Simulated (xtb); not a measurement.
**GFN1-xTB run of C2H8B2S (SMILES BSB(C)C)**

Aim: the vertical singlet–triplet gap of C2H8B2S at GFN1-xTB, from 2 runs. 

The results are computed with xtb 6.7.1.

17 further runs of the same task are left out: 17 set aside as unsound or not needed.

## 1. The system as given

C2H8B2S: 13 atoms, total charge 0, spin state singlet. SMILES: `BSB(C)C`. The shape is that of a GFN2-xTB optimisation.

Bond lengths: B1–S2 1.760 Å, S2–B3 1.825 Å, B3–C4 1.576 Å, B3–C5 1.573 Å, B1–H6 1.168 Å, B1–H7 1.168 Å, C4–H8 1.087 Å, C4–H9 1.089 Å, C4–H10 1.090 Å, C5–H11 1.091 Å, C5–H12 1.090 Å, C5–H13 1.087 Å. Some angles: B1–S2–B3 109.3°, S2–B3–C4 115.7°, S2–B3–C5 123.8°, C4–B3–C5 120.4°, S2–B1–H6 116.5°, S2–B1–H7 122.1°, B3–C4–H8 113.8°, B3–C4–H9 111.5°, B3–C4–H10 110.2°, B3–C5–H11 108.8°.

## 2. Energy and forces at GFN1-xTB

input.inp

```
$chrg 0
$spin 0
$end
```

mol.coord

```
$coord
      1.476631993783      4.217434073156     -1.931489071980  b
      0.977423043440      2.901126443787      1.081924898132  s
     -0.148305706261     -0.340812106576      0.738127024279  b
     -1.534004078926     -1.485116864082      3.112926947835  c
      0.334708291194     -2.011292206223     -1.672974538131  c
      2.277932562408      6.272926973434     -1.986272232333  h
      0.946337048690      3.142085421938     -3.783987591951  h
     -1.851553656908     -3.510789886113      2.991984475859  h
     -0.500021532576     -1.097250577003      4.848375831646  h
     -3.373180029718     -0.591295304395      3.361104679782  h
      1.690284429433     -3.490853275499     -1.197141499950  h
     -1.378781975049     -2.992324626561     -2.257939260009  h
      1.082529610492     -1.013856963123     -3.304639663178  h
$end
```

Run with:

```sh
xtb mol.coord -I input.inp --gfn 1 --grad --json -P 1 > xtb.out
```

The program printed:

```text
* xtb version 6.7.1
[...]
          :  # basis functions                  42          :
[...]
          :  # electrons                        28          :
[...]
          :  Hamiltonian                  GFN1-xTB          :
[...]
          :  net charge                          0          :
          :  unpaired electrons                  0          :
[...]
   *** convergence criteria satisfied after 11 iterations ***
[...]
         ::                     SUMMARY                     ::
         :::::::::::::::::::::::::::::::::::::::::::::::::::::
         :: total energy             -15.087835754217 Eh    ::
         :: gradient norm              0.017172953003 Eh/a0 ::
         :: HOMO-LUMO gap              4.080588571220 eV    ::
         ::.................................................::
         :: SCC energy               -15.273725218264 Eh    ::
         :: -> electrostatic           0.006443413554 Eh    ::
         :: repulsion energy           0.190477780513 Eh    ::
         :: dispersion energy         -0.004588316466 Eh    ::
         :: halogen bond corr.         0.000000000000 Eh    ::
         :: add. restraining           0.000000000000 Eh    ::
         :: total charge              -0.000000000000 e     ::
         :::::::::::::::::::::::::::::::::::::::::::::::::::::
[...]
        14        2.0000           -0.4254559             -11.5772 (HOMO)
        15                         -0.2754971              -7.4967 (LUMO)
[...]
     #   Z sym  total        # sym  WBO       # sym  WBO       # sym  WBO
 ---------------------------------------------------------------------------
     1   5 b    3.309 --     2 s    1.300     6 h    0.969     7 h    0.962
     2  16 s    2.462 --     1 b    1.300     3 b    1.083
     3   5 b    3.289 --     2 s    1.083     5 c    1.023     4 c    1.023
     4   6 c    3.977 --     3 b    1.023     8 h    0.983     9 h    0.968
                            10 h    0.959
     5   6 c    3.978 --     3 b    1.023    13 h    0.978    12 h    0.967
                            11 h    0.956
     6   1 h    1.002 --     1 b    0.969
     7   1 h    0.998 --     1 b    0.962
     8   1 h    1.002 --     4 c    0.983
     9   1 h    1.003 --     4 c    0.968
    10   1 h    1.003 --     4 c    0.959
    11   1 h    1.002 --     5 c    0.956
[...]
          | TOTAL ENERGY              -15.087835754217 Eh   |
          | GRADIENT NORM               0.017172953003 Eh/α |
          | HOMO-LUMO GAP               4.080588571220 eV   |
           -------------------------------------------------
[...]
```

Standard error:

```text
normal termination of xtb
```

Run time: 0.033 s. Hardware: 1 thread of Intel Xeon 6975P-C (Granite Rapids), shared host.

## 3. The triplet, same level

coord

```
$coord angs
     0.7814000     2.2317700    -1.0221000  B
     0.5172300     1.5352100     0.5725300  S
    -0.0784800    -0.1803500     0.3906000  B
    -0.8117600    -0.7858900     1.6472900  C
     0.1771200    -1.0643300    -0.8853000  C
     1.2054300     3.3194900    -1.0510900  H
     0.5007800     1.6627200    -2.0024000  H
    -0.9798000    -1.8578300     1.5832900  H
    -0.2646000    -0.5806400     2.5656500  H
    -1.7850100    -0.3129000     1.7786200  H
     0.8944600    -1.8472800    -0.6335000  H
    -0.7296200    -1.5834700    -1.1948500  H
     0.5728500    -0.5365100    -1.7487400  H
$end
```

Run with:

```sh
xtb coord --grad --gfn1 --json -u 2 --parallel 1 | tee xtb.out
```

The program printed:

```text
* xtb version 6.7.1
[...]
[WARNING] Please study the warnings concerning your input carefully
-1- prog_main_parseArguments: The use of '--gfn1' is discouraged, please use '--gfn 1' next time
########################################################################
[...]
          :  # basis functions                  42          :
[...]
          :  # electrons                        28          :
[...]
          :  Hamiltonian                  GFN1-xTB          :
[...]
          :  net charge                          0          :
          :  unpaired electrons                  2          :
[...]
   *** convergence criteria satisfied after 14 iterations ***
[...]
         ::                     SUMMARY                     ::
         :::::::::::::::::::::::::::::::::::::::::::::::::::::
         :: total energy             -14.929399918765 Eh    ::
         :: gradient norm              0.054165681347 Eh/a0 ::
         :: HOMO-LUMO gap              1.264005098161 eV    ::
         ::.................................................::
         :: SCC energy               -15.115289382817 Eh    ::
         :: -> electrostatic           0.001619247880 Eh    ::
         :: repulsion energy           0.190477780518 Eh    ::
         :: dispersion energy         -0.004588316466 Eh    ::
         :: halogen bond corr.         0.000000000000 Eh    ::
         :: add. restraining           0.000000000000 Eh    ::
         :: total charge              -0.000000000000 e     ::
         :::::::::::::::::::::::::::::::::::::::::::::::::::::
[...]
        15        1.0000           -0.2647088              -7.2031 (HOMO)
        16                         -0.2182575              -5.9391 (LUMO)
[...]
     #   Z sym  total        # sym  WBO       # sym  WBO       # sym  WBO
 ---------------------------------------------------------------------------
     1   5 B    3.364 --     2 S    1.285     6 H    0.876     7 H    0.788
                             3 B    0.325
     2  16 S    2.536 --     1 B    1.285     3 B    0.995
     3   5 B    3.358 --     4 C    1.011     2 S    0.995     5 C    0.913
                             1 B    0.325
     4   6 C    3.969 --     3 B    1.011     8 H    0.972     9 H    0.969
                            10 H    0.965
     5   6 C    3.968 --    13 H    0.977    12 H    0.966    11 H    0.961
                             3 B    0.913
     6   1 H    0.989 --     1 B    0.876
     7   1 H    0.974 --     1 B    0.788
     8   1 H    1.001 --     4 C    0.972
     9   1 H    1.006 --     4 C    0.969
[...]
          | TOTAL ENERGY              -14.929399918765 Eh   |
          | GRADIENT NORM               0.054165681347 Eh/α |
          | HOMO-LUMO GAP               1.264005098161 eV   |
           -------------------------------------------------
[...]
```

Standard error:

```text
normal termination of xtb
```

It took 0.038 s on 1 thread of Intel Xeon 6975P-C (Granite Rapids), shared host.

## 4. Summary of results

Level: GFN1-xTB.

| quantity | value |
| --- | --- |
| singlet: total energy | -15.08784 Eh |
| singlet: dipole moment | 1.34 D |
| singlet: HOMO energy | -11.58 eV |
| singlet: LUMO energy | -7.50 eV |
| singlet: HOMO–LUMO gap | 4.08 eV |
| singlet: dispersion energy | -12.05 kJ/mol |
| singlet: largest force on an atom | 0.485 eV/Å |
| triplet: total energy | -14.92940 Eh |
| triplet: dipole moment | 1.06 D |
| triplet: HOMO energy (partly filled) | -7.20 eV |
| triplet: LUMO energy | -5.94 eV |
| triplet: dispersion energy | -12.05 kJ/mol |
| triplet: largest force on an atom | 1.805 eV/Å |
| vertical energy of the triplet above the singlet | 4.311 eV |

What this shows: The method runs without spin polarisation, so open shells lack the exchange term that lowers high spin: such gaps come out too high and can have the wrong sign. The largest force (singlet) is 0.49 eV/Å: the shape isn't a stationary point for this species at this level. At this shape the triplet lies 4.31 eV (99 kcal/mol) above the singlet. Mulliken charges (singlet) run from -0.20 on C5 to +0.26 on B3.
